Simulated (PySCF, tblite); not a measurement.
# C2H11AlNO3Si2 radical, an adsorbate on a surface model (silica 2-ring): infrared bands and interaction energy, part 4 of 4

tblite 0.8.0 and PySCF 2.14.0. Atoms count from 0, parts from 1. The steps go on from the part before.

### Step 8. Interaction energy: HF/3-21G

What the job is given:

```
{"job": {"kind": "inter", "xc": "HF", "basis": "3-21G", "scf": {"damp": 2.0, "max_cycle": 52}, "iso": false}, "charge": 0, "multiplicity": 2, "parts": [{"atoms": "0-16", "charge": -2, "multiplicity": 1}, {"atoms": "17-19", "charge": 2, "multiplicity": 2}]}
O     -2.052261    -2.266413     1.315383
Si    -1.889850    -3.374059     0.090822
O     -1.778691    -2.121015    -0.991005
Si    -1.961220    -0.995407     0.233027
O     -0.705806    -0.050238     0.431312
Al     0.847022     0.602483     0.687343
C      0.647938     2.640119     0.928651
C      1.912924     0.524296    -1.081738
H     -0.640179    -4.095348     0.193190
H     -3.136802    -4.079689    -0.101971
H     -3.216052    -0.293070     0.128510
H      0.159883     3.036553     0.043097
H      1.628880     3.080783     1.058714
H      0.035480     2.816960     1.807451
H      1.338100     1.071270    -1.823065
H      2.893962     0.963963    -0.946342
H      1.997013    -0.519636    -1.366893
N      1.794573    -0.138946     2.023818
H      2.695629     0.147572     2.378110
H      1.483304    -0.930856     2.571531
```

Level: HF/3-21G interaction energy, counterpoise and uncorrected, gas phase.

Log:

```text
part 1, own basis, geometry of the cluster
damping 2.00 in the first 6 cycles
final grid: 140136 points
cycle   1  E = -1119.0008859402  dE =  9.702e-01  |g| = 1.040e+00  |ddm| = 4.147e+00
cycle   2  E = -1117.1025390475  dE =  1.898e+00  |g| = 3.003e+00  |ddm| = 3.586e+00
cycle   3  E = -1096.1270090953  dE =  2.098e+01  |g| = 7.960e+00  |ddm| = 9.006e+00
cycle   4  E = -980.8260628825  dE =  1.153e+02  |g| = 1.252e+01  |ddm| = 1.970e+01
cycle   5  E = -844.3751657549  dE =  1.365e+02  |g| = 1.641e+01  |ddm| = 2.785e+01
cycle   6  E = -891.8075704157  dE = -4.743e+01  |g| = 6.079e+00  |ddm| = 1.110e+02
cycle   7  E = -645.9504577793  dE =  2.459e+02  |g| = 1.056e+01  |ddm| = 1.183e+02
cycle   8  E = -997.0640420719  dE = -3.511e+02  |g| = 9.380e+00  |ddm| = 4.172e+01
cycle   9  E = -1020.1867719053  dE = -2.312e+01  |g| = 8.411e+00  |ddm| = 1.512e+01
cycle  10  E = -1039.7531332901  dE = -1.957e+01  |g| = 7.505e+00  |ddm| = 7.487e+00
cycle  11  E = -1041.8386101754  dE = -2.085e+00  |g| = 7.006e+00  |ddm| = 2.707e+00
cycle  12  E = -1098.2803751828  dE = -5.644e+01  |g| = 5.542e+00  |ddm| = 2.469e+01
cycle  13  E = -1043.4535766073  dE =  5.483e+01  |g| = 6.656e+00  |ddm| = 2.576e+01
cycle  14  E = -1044.3584352648  dE = -9.049e-01  |g| = 6.476e+00  |ddm| = 2.716e+00
cycle  15  E = -933.0770055463  dE =  1.113e+02  |g| = 9.106e+00  |ddm| = 8.964e+01
cycle  16  E = -1079.9050164957  dE = -1.468e+02  |g| = 5.835e+00  |ddm| = 7.772e+01
cycle  17  E = -1117.7566141004  dE = -3.785e+01  |g| = 2.112e+00  |ddm| = 1.845e+01
cycle  18  E = -1111.6290008747  dE =  6.128e+00  |g| = 2.844e+00  |ddm| = 1.280e+01
cycle  19  E = -1116.1438447579  dE = -4.515e+00  |g| = 1.839e+00  |ddm| = 1.070e+01
cycle  20  E = -1118.3083292933  dE = -2.164e+00  |g| = 1.209e+00  |ddm| = 5.429e+00
cycle  21  E = -1118.8159365860  dE = -5.076e-01  |g| = 6.436e-01  |ddm| = 2.428e+00
cycle  22  E = -1118.9378634850  dE = -1.219e-01  |g| = 3.770e-01  |ddm| = 9.366e-01
cycle  23  E = -1119.2011028059  dE = -2.632e-01  |g| = 3.731e-01  |ddm| = 4.411e+00
cycle  24  E = -1119.2401720543  dE = -3.907e-02  |g| = 2.595e-01  |ddm| = 4.103e-01
cycle  25  E = -1119.2682812769  dE = -2.811e-02  |g| = 1.328e-01  |ddm| = 5.422e-01
cycle  26  E = -1119.2770433178  dE = -8.762e-03  |g| = 5.746e-02  |ddm| = 3.685e-01
cycle  27  E = -1119.2792255359  dE = -2.182e-03  |g| = 7.912e-03  |ddm| = 3.325e-01
cycle  28  E = -1119.2793381591  dE = -1.126e-04  |g| = 4.225e-03  |ddm| = 1.222e-01
cycle  29  E = -1119.2793684728  dE = -3.031e-05  |g| = 2.128e-03  |ddm| = 6.359e-02
cycle  30  E = -1119.2793784234  dE = -9.951e-06  |g| = 9.239e-04  |ddm| = 4.425e-02
cycle  31  E = -1119.2793803538  dE = -1.930e-06  |g| = 2.931e-04  |ddm| = 2.224e-02
cycle  32  E = -1119.2793805367  dE = -1.829e-07  |g| = 1.095e-04  |ddm| = 6.516e-03
cycle  33  E = -1119.2793805669  dE = -3.027e-08  |g| = 5.138e-05  |ddm| = 1.735e-03
cycle  34  E = -1119.2793805784  dE = -1.144e-08  |g| = 2.711e-05  |ddm| = 1.018e-03
cycle  35  E = -1119.2793805828  dE = -4.452e-09  |g| = 1.628e-05  |ddm| = 6.204e-04
cycle  36  E = -1119.2793805846  dE = -1.752e-09  |g| = 6.309e-06  |ddm| = 4.601e-04
cycle  37  E = -1119.2793805848  dE = -2.447e-10  |g| = 2.741e-06  |ddm| = 1.806e-04
converged SCF energy = -1119.2793805848

part 2, own basis, geometry of the cluster
damping 2.00 in the first 6 cycles
final grid: 21736 points
cycle   1  E = -53.7231644177  dE =  1.206e+00  |g| = 6.422e-01  |ddm| = 9.960e-01
cycle   2  E = -52.8811673762  dE =  8.420e-01  |g| = 1.197e+00  |ddm| = 1.674e+00
cycle   3  E = -49.5391573392  dE =  3.342e+00  |g| = 1.826e+00  |ddm| = 7.293e+00
cycle   4  E = -47.2593289170  dE =  2.280e+00  |g| = 2.293e+00  |ddm| = 3.679e+00
cycle   5  E = -8.5245255743  dE =  3.873e+01  |g| = 5.131e+00  |ddm| = 2.993e+00
cycle   6  E = -51.5629813043  dE = -4.304e+01  |g| = 1.985e+00  |ddm| = 1.096e+01
cycle   7  E = -53.7567214947  dE = -2.194e+00  |g| = 3.341e-01  |ddm| = 1.935e+00
cycle   8  E = -53.7983632826  dE = -4.164e-02  |g| = 4.043e-02  |ddm| = 2.385e-01
cycle   9  E = -53.7996340093  dE = -1.271e-03  |g| = 1.343e-02  |ddm| = 4.898e-02
cycle  10  E = -53.7998367100  dE = -2.027e-04  |g| = 2.612e-03  |ddm| = 1.748e-02
cycle  11  E = -53.7998453600  dE = -8.650e-06  |g| = 3.525e-04  |ddm| = 4.292e-03
cycle  12  E = -53.7998455132  dE = -1.532e-07  |g| = 6.623e-05  |ddm| = 5.966e-04
cycle  13  E = -53.7998455183  dE = -5.051e-09  |g| = 1.351e-05  |ddm| = 9.071e-05
cycle  14  E = -53.7998455185  dE = -2.574e-10  |g| = 2.971e-06  |ddm| = 2.013e-05
converged SCF energy = -53.7998455185

part 1, own basis, relaxed alone
damping 2.00 in the first 6 cycles
final grid: 140136 points
cycle   1  E = -1118.8372354659  dE =  1.173e+00  |g| = 1.061e+00  |ddm| = 6.962e+00
cycle   2  E = -1117.2255743552  dE =  1.612e+00  |g| = 2.957e+00  |ddm| = 7.003e+00
cycle   3  E = -1096.9855766712  dE =  2.024e+01  |g| = 8.308e+00  |ddm| = 8.246e+00
cycle   4  E = -980.6758790818  dE =  1.163e+02  |g| = 1.250e+01  |ddm| = 2.107e+01
cycle   5  E = -865.0114664658  dE =  1.157e+02  |g| = 1.287e+01  |ddm| = 2.855e+01
cycle   6  E = -892.0448886014  dE = -2.703e+01  |g| = 5.989e+00  |ddm| = 1.130e+02
cycle   7  E = -650.2607655262  dE =  2.418e+02  |g| = 1.062e+01  |ddm| = 1.183e+02
cycle   8  E = -996.5127892839  dE = -3.463e+02  |g| = 9.334e+00  |ddm| = 3.869e+01
cycle   9  E = -1003.0061512337  dE = -6.493e+00  |g| = 9.338e+00  |ddm| = 1.301e+01
cycle  10  E = -1021.7607987141  dE = -1.875e+01  |g| = 8.493e+00  |ddm| = 9.128e+00
cycle  11  E = -1039.1685435948  dE = -1.741e+01  |g| = 7.635e+00  |ddm| = 6.955e+00
cycle  12  E = -1041.0874679008  dE = -1.919e+00  |g| = 7.122e+00  |ddm| = 2.656e+00
cycle  13  E = -1043.3019233526  dE = -2.214e+00  |g| = 6.752e+00  |ddm| = 3.380e+00
cycle  14  E = -1064.4748324543  dE = -2.117e+01  |g| = 8.619e+00  |ddm| = 1.114e+01
cycle  15  E = -843.3361540326  dE =  2.211e+02  |g| = 1.136e+01  |ddm| = 5.633e+01
cycle  16  E = -1054.1988435481  dE = -2.109e+02  |g| = 6.761e+00  |ddm| = 3.842e+01
cycle  17  E = -1116.4383592361  dE = -6.224e+01  |g| = 3.138e+00  |ddm| = 3.317e+01
cycle  18  E = -1115.8224798952  dE =  6.159e-01  |g| = 2.161e+00  |ddm| = 1.444e+01
cycle  19  E = -1118.9373495741  dE = -3.115e+00  |g| = 6.980e-01  |ddm| = 9.972e+00
cycle  20  E = -1119.1007794046  dE = -1.634e-01  |g| = 3.202e-01  |ddm| = 2.195e+00
cycle  21  E = -1119.1387456168  dE = -3.797e-02  |g| = 1.892e-01  |ddm| = 1.354e+00
cycle  22  E = -1119.1656037583  dE = -2.686e-02  |g| = 9.058e-02  |ddm| = 1.341e+00
cycle  23  E = -1119.1802389026  dE = -1.464e-02  |g| = 3.705e-02  |ddm| = 1.377e+00
cycle  24  E = -1119.1852528726  dE = -5.014e-03  |g| = 3.427e-02  |ddm| = 1.120e+00
cycle  25  E = -1119.1863701924  dE = -1.117e-03  |g| = 2.021e-02  |ddm| = 3.732e-01
cycle  26  E = -1119.1869500502  dE = -5.799e-04  |g| = 8.206e-03  |ddm| = 3.134e-01
cycle  27  E = -1119.1871625973  dE = -2.125e-04  |g| = 5.623e-03  |ddm| = 2.453e-01
cycle  28  E = -1119.1872022323  dE = -3.964e-05  |g| = 2.055e-03  |ddm| = 6.144e-02
cycle  29  E = -1119.1872259522  dE = -2.372e-05  |g| = 1.286e-03  |ddm| = 6.502e-02
cycle  30  E = -1119.1872414546  dE = -1.550e-05  |g| = 1.105e-03  |ddm| = 4.460e-02
cycle  31  E = -1119.1872542850  dE = -1.283e-05  |g| = 1.001e-03  |ddm| = 3.790e-02
cycle  32  E = -1119.1872761044  dE = -2.182e-05  |g| = 8.753e-04  |ddm| = 7.536e-02
cycle  33  E = -1119.1873024235  dE = -2.632e-05  |g| = 5.713e-04  |ddm| = 1.398e-01
cycle  34  E = -1119.1873070695  dE = -4.646e-06  |g| = 4.153e-04  |ddm| = 4.853e-02
cycle  35  E = -1119.1873099137  dE = -2.844e-06  |g| = 3.147e-04  |ddm| = 6.128e-02
cycle  36  E = -1119.1873102045  dE = -2.908e-07  |g| = 1.282e-04  |ddm| = 1.449e-02
cycle  37  E = -1119.1873102542  dE = -4.974e-08  |g| = 4.803e-05  |ddm| = 9.248e-03
cycle  38  E = -1119.1873102571  dE = -2.907e-09  |g| = 1.592e-05  |ddm| = 9.934e-04
cycle  39  E = -1119.1873102575  dE = -4.038e-10  |g| = 1.034e-05  |ddm| = 7.118e-04
converged SCF energy = -1119.1873102575

part 2, own basis, relaxed alone
damping 2.00 in the first 6 cycles
final grid: 21736 points
cycle   1  E = -53.7276295994  dE =  1.195e+00  |g| = 6.419e-01  |ddm| = 9.951e-01
cycle   2  E = -52.8851866765  dE =  8.424e-01  |g| = 1.195e+00  |ddm| = 1.667e+00
cycle   3  E = -49.5581675667  dE =  3.327e+00  |g| = 1.824e+00  |ddm| = 7.252e+00
cycle   4  E = -47.2743591797  dE =  2.284e+00  |g| = 2.290e+00  |ddm| = 3.665e+00
cycle   5  E = -8.4597438269  dE =  3.881e+01  |g| = 5.043e+00  |ddm| = 3.054e+00
cycle   6  E = -51.5548346421  dE = -4.310e+01  |g| = 1.988e+00  |ddm| = 1.081e+01
cycle   7  E = -53.7576722881  dE = -2.203e+00  |g| = 3.369e-01  |ddm| = 1.939e+00
cycle   8  E = -53.8003035497  dE = -4.263e-02  |g| = 4.159e-02  |ddm| = 2.396e-01
cycle   9  E = -53.8016889965  dE = -1.385e-03  |g| = 1.393e-02  |ddm| = 5.023e-02
cycle  10  E = -53.8019137211  dE = -2.247e-04  |g| = 2.649e-03  |ddm| = 1.840e-02
cycle  11  E = -53.8019226825  dE = -8.961e-06  |g| = 3.355e-04  |ddm| = 4.372e-03
cycle  12  E = -53.8019228171  dE = -1.346e-07  |g| = 5.705e-05  |ddm| = 5.704e-04
cycle  13  E = -53.8019228205  dE = -3.407e-09  |g| = 9.224e-06  |ddm| = 7.817e-05
cycle  14  E = -53.8019228206  dE = -9.685e-11  |g| = 1.461e-06  |ddm| = 1.238e-05
converged SCF energy = -53.8019228206

cluster
damping 2.00 in the first 6 cycles
final grid: 18184 points
cycle   1  E = -1174.4068913300  dE = -9.315e-01  |g| = 8.370e-01  |ddm| = 3.641e+00
cycle   2  E = -1162.0716098571  dE =  1.234e+01  |g| = 3.831e+00  |ddm| = 5.232e+00
cycle   3  E = -1078.4204472713  dE =  8.365e+01  |g| = 3.983e+00  |ddm| = 2.878e+01
cycle   4  E = -1035.0205439412  dE =  4.340e+01  |g| = 3.889e+00  |ddm| = 3.100e+01
cycle   5  E = -884.3670415488  dE =  1.507e+02  |g| = 6.524e+00  |ddm| = 2.491e+01
cycle   6  E = -1032.0590902836  dE = -1.477e+02  |g| = 1.163e+01  |ddm| = 6.122e+01
cycle   7  E = -953.6881303399  dE =  7.837e+01  |g| = 8.401e+00  |ddm| = 4.316e+01
cycle   8  E = -1125.2028670965  dE = -1.715e+02  |g| = 5.674e+00  |ddm| = 4.129e+01
cycle   9  E = -1171.9758350248  dE = -4.677e+01  |g| = 1.961e+00  |ddm| = 2.095e+01
cycle  10  E = -1163.8220636753  dE =  8.154e+00  |g| = 2.820e+00  |ddm| = 7.139e+00
cycle  11  E = -1173.5692843121  dE = -9.747e+00  |g| = 1.135e+00  |ddm| = 6.819e+00
cycle  12  E = -1174.7222773047  dE = -1.153e+00  |g| = 4.413e-01  |ddm| = 2.188e+00
cycle  13  E = -1174.8126574732  dE = -9.038e-02  |g| = 1.207e-01  |ddm| = 4.618e-01
cycle  14  E = -1174.8218747075  dE = -9.217e-03  |g| = 5.651e-02  |ddm| = 1.455e-01
cycle  15  E = -1174.8242870576  dE = -2.412e-03  |g| = 2.747e-02  |ddm| = 8.347e-02
cycle  16  E = -1174.8248670910  dE = -5.800e-04  |g| = 1.239e-02  |ddm| = 3.466e-02
cycle  17  E = -1174.8250788537  dE = -2.118e-04  |g| = 5.564e-03  |ddm| = 2.625e-02
cycle  18  E = -1174.8251449225  dE = -6.607e-05  |g| = 3.331e-03  |ddm| = 1.449e-02
cycle  19  E = -1174.8251866578  dE = -4.174e-05  |g| = 2.114e-03  |ddm| = 1.302e-02
cycle  20  E = -1174.8252179387  dE = -3.128e-05  |g| = 1.384e-03  |ddm| = 1.392e-02
cycle  21  E = -1174.8252367237  dE = -1.879e-05  |g| = 7.997e-04  |ddm| = 1.405e-02
cycle  22  E = -1174.8252420001  dE = -5.276e-06  |g| = 3.061e-04  |ddm| = 9.333e-03
cycle  23  E = -1174.8252424557  dE = -4.556e-07  |g| = 1.390e-04  |ddm| = 2.234e-03
cycle  24  E = -1174.8252425371  dE = -8.140e-08  |g| = 7.024e-05  |ddm| = 9.739e-04
cycle  25  E = -1174.8252425571  dE = -1.998e-08  |g| = 4.226e-05  |ddm| = 3.338e-04
cycle  26  E = -1174.8252425637  dE = -6.611e-09  |g| = 2.826e-05  |ddm| = 1.497e-04
cycle  27  E = -1174.8252425675  dE = -3.783e-09  |g| = 1.480e-05  |ddm| = 1.576e-04
cycle  28  E = -1174.8252425686  dE = -1.079e-09  |g| = 6.599e-06  |ddm| = 9.567e-05
cycle  29  E = -1174.8252425687  dE = -1.423e-10  |g| = 3.539e-06  |ddm| = 3.284e-05
converged SCF energy = -1174.8252425687

part 1 in the basis of the cluster
damping 2.00 in the first 6 cycles
final grid: 18184 points
cycle   1  E = -1119.2888038067  dE = -9.411e-03  |g| = 2.416e-02  |ddm| = 5.830e-01
cycle   2  E = -1119.2877531037  dE =  1.051e-03  |g| = 4.293e-02  |ddm| = 1.673e-01
cycle   3  E = -1119.2846469304  dE =  3.106e-03  |g| = 7.807e-02  |ddm| = 2.951e-01
cycle   4  E = -1119.2752005892  dE =  9.446e-03  |g| = 1.474e-01  |ddm| = 5.328e-01
cycle   5  E = -1119.2450020952  dE =  3.020e-02  |g| = 2.971e-01  |ddm| = 9.828e-01
cycle   6  E = -1119.2825504757  dE = -3.755e-02  |g| = 1.384e-01  |ddm| = 1.619e+00
cycle   7  E = -1119.2873797057  dE = -4.829e-03  |g| = 9.595e-02  |ddm| = 4.478e-01
cycle   8  E = -1119.2891823763  dE = -1.803e-03  |g| = 1.203e-02  |ddm| = 1.282e-01
cycle   9  E = -1119.2893595878  dE = -1.772e-04  |g| = 2.359e-03  |ddm| = 1.142e-01
cycle  10  E = -1119.2893621983  dE = -2.610e-06  |g| = 7.791e-04  |ddm| = 7.656e-03
cycle  11  E = -1119.2893627143  dE = -5.160e-07  |g| = 2.240e-04  |ddm| = 4.814e-03
cycle  12  E = -1119.2893628004  dE = -8.610e-08  |g| = 1.045e-04  |ddm| = 2.135e-03
cycle  13  E = -1119.2893628345  dE = -3.408e-08  |g| = 4.606e-05  |ddm| = 1.541e-03
cycle  14  E = -1119.2893628463  dE = -1.181e-08  |g| = 2.534e-05  |ddm| = 9.642e-04
cycle  15  E = -1119.2893628497  dE = -3.366e-09  |g| = 1.365e-05  |ddm| = 5.089e-04
cycle  16  E = -1119.2893628509  dE = -1.220e-09  |g| = 3.765e-06  |ddm| = 4.145e-04
cycle  17  E = -1119.2893628510  dE = -8.731e-11  |g| = 1.312e-06  |ddm| = 1.069e-04
converged SCF energy = -1119.2893628510

part 2 in the basis of the cluster
damping 2.00 in the first 6 cycles
final grid: 18184 points
cycle   1  E = -53.8044728449  dE = -4.625e-03  |g| = 1.349e-02  |ddm| = 1.405e-01
cycle   2  E = -53.8042094588  dE =  2.634e-04  |g| = 2.453e-02  |ddm| = 2.039e-02
cycle   3  E = -53.8033559698  dE =  8.535e-04  |g| = 4.473e-02  |ddm| = 3.681e-02
cycle   4  E = -53.8005856245  dE =  2.770e-03  |g| = 8.166e-02  |ddm| = 6.586e-02
cycle   5  E = -53.7916435390  dE =  8.942e-03  |g| = 1.488e-01  |ddm| = 1.159e-01
cycle   6  E = -53.8040946528  dE = -1.245e-02  |g| = 2.607e-02  |ddm| = 2.176e-01
cycle   7  E = -53.8045619243  dE = -4.673e-04  |g| = 5.852e-03  |ddm| = 3.833e-02
cycle   8  E = -53.8045909996  dE = -2.908e-05  |g| = 8.536e-04  |ddm| = 9.328e-03
cycle   9  E = -53.8045916721  dE = -6.725e-07  |g| = 1.570e-04  |ddm| = 1.009e-03
cycle  10  E = -53.8045917075  dE = -3.538e-08  |g| = 8.194e-05  |ddm| = 2.120e-04
cycle  11  E = -53.8045917291  dE = -2.157e-08  |g| = 7.404e-05  |ddm| = 1.527e-04
cycle  12  E = -53.8045917416  dE = -1.256e-08  |g| = 7.607e-05  |ddm| = 8.658e-05
cycle  13  E = -53.8045916830  dE =  5.860e-08  |g| = 6.564e-05  |ddm| = 4.655e-04
cycle  14  E = -53.8045916849  dE = -1.889e-09  |g| = 6.800e-05  |ddm| = 5.517e-05
cycle  15  E = -53.8045916235  dE =  6.144e-08  |g| = 5.465e-05  |ddm| = 5.359e-04
cycle  16  E = -53.8045915347  dE =  8.875e-08  |g| = 2.845e-05  |ddm| = 1.297e-03
cycle  17  E = -53.8045915220  dE =  1.273e-08  |g| = 8.086e-06  |ddm| = 6.410e-04
cycle  18  E = -53.8045915216  dE =  4.418e-10  |g| = 1.273e-06  |ddm| = 1.552e-04
converged SCF energy = -53.8045915216

Interaction energy (kcal/mol)
  counterpoise    -1086.400
  uncorrected     -1095.633
  dispersion part     0.000
  deformation       -56.471
  binding         -1142.871

Decomposition of the uncorrected value (kcal/mol)
  electrostatic    -752.582
  Pauli             503.988
  orbital          -847.039
  dispersion          0.000

Charge of each part in the cluster: -1.169 1.169
```

It took 30 s on 1 thread of Intel Xeon Platinum 8375C at 2.90GHz, shared host; peak memory 0.42 GiB.

The run ended normally, but its values are not to be used: charges were moved between the parts, so the reference is another pair of fragments.

### Step 9. Side by side

Energies in kcal/mol, with wall time:

```csv
run,counterpoise,BSSE,electrostatic,Pauli,orbital,dispersion,time
PBE0-D3(BJ)/def2-SVP,-59.77,5.33,-104.7,111.6,-70.29,-1.75,2.9 min
PBE-D3(BJ)/def2-SVP,-65.37,6.34,-107.0,120.2,-83.05,-1.84,2.8 min
PW91/ma-def2-SVP Al:def2-SVP C:def2-SVP H:def2-SVP N:def2-SVP O:def2-SVP Si:def2-SVP,-64.28,6.46,-106.7,119.1,-83.16,–,3.5 min
TPSSh-D3(BJ)/6-31G*,-60.87,4.10,-108.3,118.9,-73.22,-2.30,3.2 min
```

### Step 10. Outcome

This closing draws on all 4 parts.

```
                                                   quantity                                              value
                                  binding energy (GFN2-xTB)                                    -64.23 kcal/mol
                  strongest single infrared mode (GFN2-xTB)                                          1128 cm⁻¹
    interaction energy, counterpoise (PBE0-D3(BJ)/def2-SVP)                                    -59.77 kcal/mol
                                        superposition error                                      5.33 kcal/mol
                          binding energy (with deformation)                                    -30.60 kcal/mol
            ΔG of binding, 298 K, 1 atm (xTB thermal terms)                                     -18.9 kcal/mol
range of the interaction energy over the runs of this table                          -65.37 to -59.77 kcal/mol
                                                       runs  7, of which 0 failed and 1 ended on unsound input
```

On relaxing, metal atoms bound new neighbours (Al5–N17). At its xTB geometry the search ends with the contact Al5···N17 (bond, 1.80 Å); 4 starts can't prove it the lowest minimum. No mode is imaginary at GFN2-xTB; the softest lies at 12 cm⁻¹. The parts are deformed by 29.17 kcal/mol, far from their own shapes, so the interaction energy overstates the binding by that much, and the relaxed parts may be other isomers. The attractive terms split as electrostatic 59 %, orbital 40 %, dispersion 1 %, against 111.6 kcal/mol of Pauli repulsion. With harmonic xTB thermal terms the free energy of binding in the gas phase is about -18.9 kcal/mol; soft modes make that rough. The geometry is that of tight binding, not a minimum at this level, so the binding values are rough. Tight binding gave -64.23 kcal/mol, far from this level. A part with a negative deformation was relaxed at another level. The interaction energy runs from -65.37 (PBE-D3(BJ)/def2-SVP) to -59.77 kcal/mol (PBE0-D3(BJ)/def2-SVP). Some runs hold a dispersion term and some don't. A capped cluster stands for the solid here, so long-range fields and strain are missing, and bands or shifts of the capping hydrogens have no counterpart in it.
